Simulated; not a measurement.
# Ca7Pd: from a guess to a relaxed structure, part 2 of 3

The task: take a trial cell of Ca7Pd to zero force and stress.

DFT PBE, scalar-relativistic, plane waves, PAW. The steps go on from the part before.

## 4. Spin check on a coarse mesh

input.yaml reads:

```yaml
crystal:
  lattice:
    - [-4.1560337547, 4.1560337547, 4.1560337547]
    - [4.1560337547, -4.1560337547, 4.1560337547]
    - [4.1560337547, 4.1560337547, -4.1560337547]
  atoms:
    - { symbol: Ca, position: [0.0, 0.5, 0.5] }
    - { symbol: Ca, position: [0.5, 0.0, 0.5] }
    - { symbol: Ca, position: [0.5, 0.5, 0.0] }
    - { symbol: Ca, position: [0.4430916214, 0.4430916214, 0.4430916214] }
    - { symbol: Ca, position: [0.0, 0.0, 0.5569083786] }
    - { symbol: Ca, position: [0.0, 0.5569083786, 0.0] }
    - { symbol: Ca, position: [0.5569083786, 0.0, 0.0] }
    - { symbol: Pd, position: [0.0, 0.0, 0.0], spin: 1.0 }
basis:
  ecutwfc: 420
kpoints:
  mp_grid: { grid: [4, 4, 4] }
hamiltonian:
  xc: pbe
scf:
  occupations: { method: gaussian, width: 0.1 }
  lower_state_search: "off"
output:
  forces: true
  stress: true
  eigenvalues: true
  populations: true
magnetization:
  spin_polarized: true
```

Started as:

```sh
dft run input.yaml --threads 1 --pin off --max-ram 2560MiB --backend cpu --events-out ev --progress --plain --runs-dir out
```

What it wrote:

```text
[... 48 lines left out ...]
SCF 1 converged in 15 iterations: F = -19690.812284 eV  dr2 = 2.29e-10
SCF converged after 15 iterations
Magnetization: -0.0000 μB (44.0000 up, 44.0000 down)
Absolute magnetization: 0.0001 μB (∫|ρ↑−ρ↓|, with the PAW one-centre terms)
Spin contamination: 0.0000 ħ² per cell (⟨S²⟩ above its minimum at these occupations)
Per-site moments (μB) at R_I (Å): [(-7.518965358568439e-7, 1.4372130590230092), (-7.518965359584098e-7, 1.4372130590230092), (-7.518965358086978e-7, 1.4372130590230092), (-1.5675478984275546e-6, 1.3157009379046634), (-1.5675478983443597e-6, 1.3157009379046634), (-1.5675478983478823e-6, 1.3157009379046634), (-1.5675478983150418e-6, 1.3157009379046634), (6.69344019655241e-6, 1.3157009379046634)]
Free energy (F): -19690.812284 eV
Harris-Foulkes:  -19690.812284 eV  (|F-HF|=1.24e-10)
Internal energy: -19690.778419 eV  (E = F + TS)
E sigma→0 (E₀):  -19690.795352 eV
Entropy (-TS):   -0.033865 eV (-4.233 meV/atom)
Fermi energy:    6.219012 eV
--- Per-component energies (eV) ---
  E_band       = -1501.260414
  E_kinetic    = 2449.961935
  E_local      = -9021.482382  (includes V_loc(G=0)·N_el)
  E_nonlocal   = 664.444847
  E_hartree    = 3294.318912
  E_xc         = -1121.737899
  E_vxc        = -1399.524267  (∫ρ·V_xc dr)
  E_paw        = -9759.427588  (= ΣΔE_a)
  E_vpaw       = -783.297967  (= ΣTr[D̂ρ^β])
  E_aug_tail   = 0.000165  (compensation charges beyond the density's cutoff)
  E_ewald      = -6196.856409
  E_smearing   = -0.033865  (= −TS)
  E_closure    = 0.000000  (closes the sum)
  Σ components = -19690.812284   (vs F -19690.812284, Δ=0.00e0)
--- Forces (eV/Å), atoms counted from 1 ---
  atom   1  Ca    -0.00000000     0.00000000    -0.00000000
  atom   2  Ca    -0.00000000     0.00000000     0.00000000
  atom   3  Ca    -0.00000000     0.00000000     0.00000000
  atom   4  Ca     0.00555648     0.00555648     0.00555648
  atom   5  Ca    -0.00555648    -0.00555648     0.00555648
  atom   6  Ca    -0.00555648     0.00555648    -0.00555648
  atom   7  Ca     0.00555648    -0.00555648    -0.00555648
  atom   8  Pd     0.00000000    -0.00000000    -0.00000000
  max |Σ_I F_I| component: 1.68e-17 eV/Å
--- Stress (GPa, compression-positive) ---
        0.078616       0.000000       0.000000
        0.000000       0.078616       0.000000
        0.000000       0.000000       0.078616
  P = ⅓ Tr σ = 0.0786 GPa (0.786 kbar)
--- Band table (eV; the first three rows and the last of 16) ---
  k-point 0 ↑: bands = ["-77.3887", "-43.1299", "-43.1299", "-43.1299", "-35.6599", "-35.6496", "-35.6496", "-35.5777", "-35.5777", "-35.5777", "-35.5738", "-16.7750", "-16.7750", "-16.7750", "-16.7610", "-16.7610", "-16.7610", "-16.6437", "-16.6437", "-16.6437", "-16.5873", "-16.5873", "-16.5355", "-16.5355", "-16.5355", "-16.5194", "-16.5191", "-16.5191", "-16.5191", "-16.5183", "-16.5183", "-16.5183", "1.9374", "4.0936", "4.0936", "4.0936", "4.1135", "4.1135", "4.9299", "5.5181", "5.5181", "5.7747", "5.7747", "5.7747", "6.3373", "6.3373", "6.3373", "6.5612", "6.5612", "6.5612", "7.0506", "7.0506", "7.6330", "7.6330"]
  k-point 1 ↑: bands = ["-77.3887", "-43.1299", "-43.1299", "-43.1299", "-35.6577", "-35.6502", "-35.6499", "-35.5781", "-35.5777", "-35.5775", "-35.5751", "-16.7740", "-16.7682", "-16.7601", "-16.7453", "-16.7423", "-16.7308", "-16.6539", "-16.6437", "-16.6398", "-16.5901", "-16.5896", "-16.5577", "-16.5454", "-16.5417", "-16.5339", "-16.5302", "-16.5260", "-16.5247", "-16.5213", "-16.5194", "-16.5181", "2.2533", "4.0270", "4.0952", "4.1430", "4.1673", "4.1732", "4.5511", "5.1131", "5.3074", "5.4705", "5.6080", "5.7974", "6.3342", "6.4098", "6.6016", "6.6499", "6.8643", "6.9000", "7.3189", "7.3413", "7.6414", "7.6839"]
  k-point 2 ↑: bands = ["-77.3887", "-43.1299", "-43.1299", "-43.1299", "-35.6542", "-35.6522", "-35.6501", "-35.5784", "-35.5772", "-35.5772", "-35.5768", "-16.7710", "-16.7587", "-16.7444", "-16.7274", "-16.7125", "-16.6809", "-16.6681", "-16.6676", "-16.6323", "-16.6041", "-16.5831", "-16.5810", "-16.5635", "-16.5602", "-16.5484", "-16.5411", "-16.5276", "-16.5269", "-16.5228", "-16.5206", "-16.5183", "3.0778", "3.1804", "4.0969", "4.1657", "4.2340", "4.2786", "4.2789", "5.0103", "5.1138", "5.2311", "5.5047", "6.1137", "6.2474", "6.4453", "6.8522", "6.8594", "6.9021", "7.3907", "7.3987", "7.4162", "7.7083", "7.7277"]
  k-point 7 ↓: bands = ["-77.3887", "-43.1299", "-43.1299", "-43.1299", "-35.6517", "-35.6517", "-35.6501", "-35.5794", "-35.5794", "-35.5794", "-35.5747", "-16.7317", "-16.7317", "-16.7317", "-16.6610", "-16.6610", "-16.6610", "-16.6430", "-16.6430", "-16.6430", "-16.6280", "-16.6280", "-16.5938", "-16.5938", "-16.5938", "-16.5641", "-16.5641", "-16.5641", "-16.5572", "-16.5247", "-16.5247", "-16.5247", "3.8898", "3.8898", "3.9538", "4.2671", "4.2671", "4.2671", "4.3149", "4.3149", "4.3149", "4.7140", "4.7140", "6.7242", "6.7242", "6.7242", "6.8639", "6.8639", "6.8639", "7.5873", "7.6776", "7.6776", "7.6776", "8.2850"]
--- Löwdin populations: 8 sites ---
  site symbol       q [e]    m [muB]
     0     Ca      9.4546    -0.0000
     1     Ca      9.4546    -0.0000
     2     Ca      9.4546    -0.0000
     3     Ca      9.4524    -0.0000
     4     Ca      9.4524    -0.0000
     5     Ca      9.4524    -0.0000
     6     Ca      9.4524    -0.0000
     7     Pd     17.7176     0.0000
  spilling = 0.046691 (of n_electrons = 88.000000)
```

Wall time 13 s (1 thread of AMD EPYC 9R45 (Zen 5), shared host); peak memory 0.64 GiB.

Per atom:

```tsv
atom	Löwdin electrons
Ca1	9.45
Ca2	9.45
Ca3	9.45
Ca4	9.45
Ca5	9.45
Ca6	9.45
Ca7	9.45
Pd8	17.72
```

The Löwdin counts miss 4.11 of the 88 electrons, which the atomic orbitals do not span, so they are no charges.

The same cell is solved with trial moments on Pd. The largest site moment that stays is 0.00 μB and the cell's total 0.00 μB. The workflow keeps spin only above 0.25 μB on a site, so the next run goes without spin.

(Part 2 of 3 ends here.)
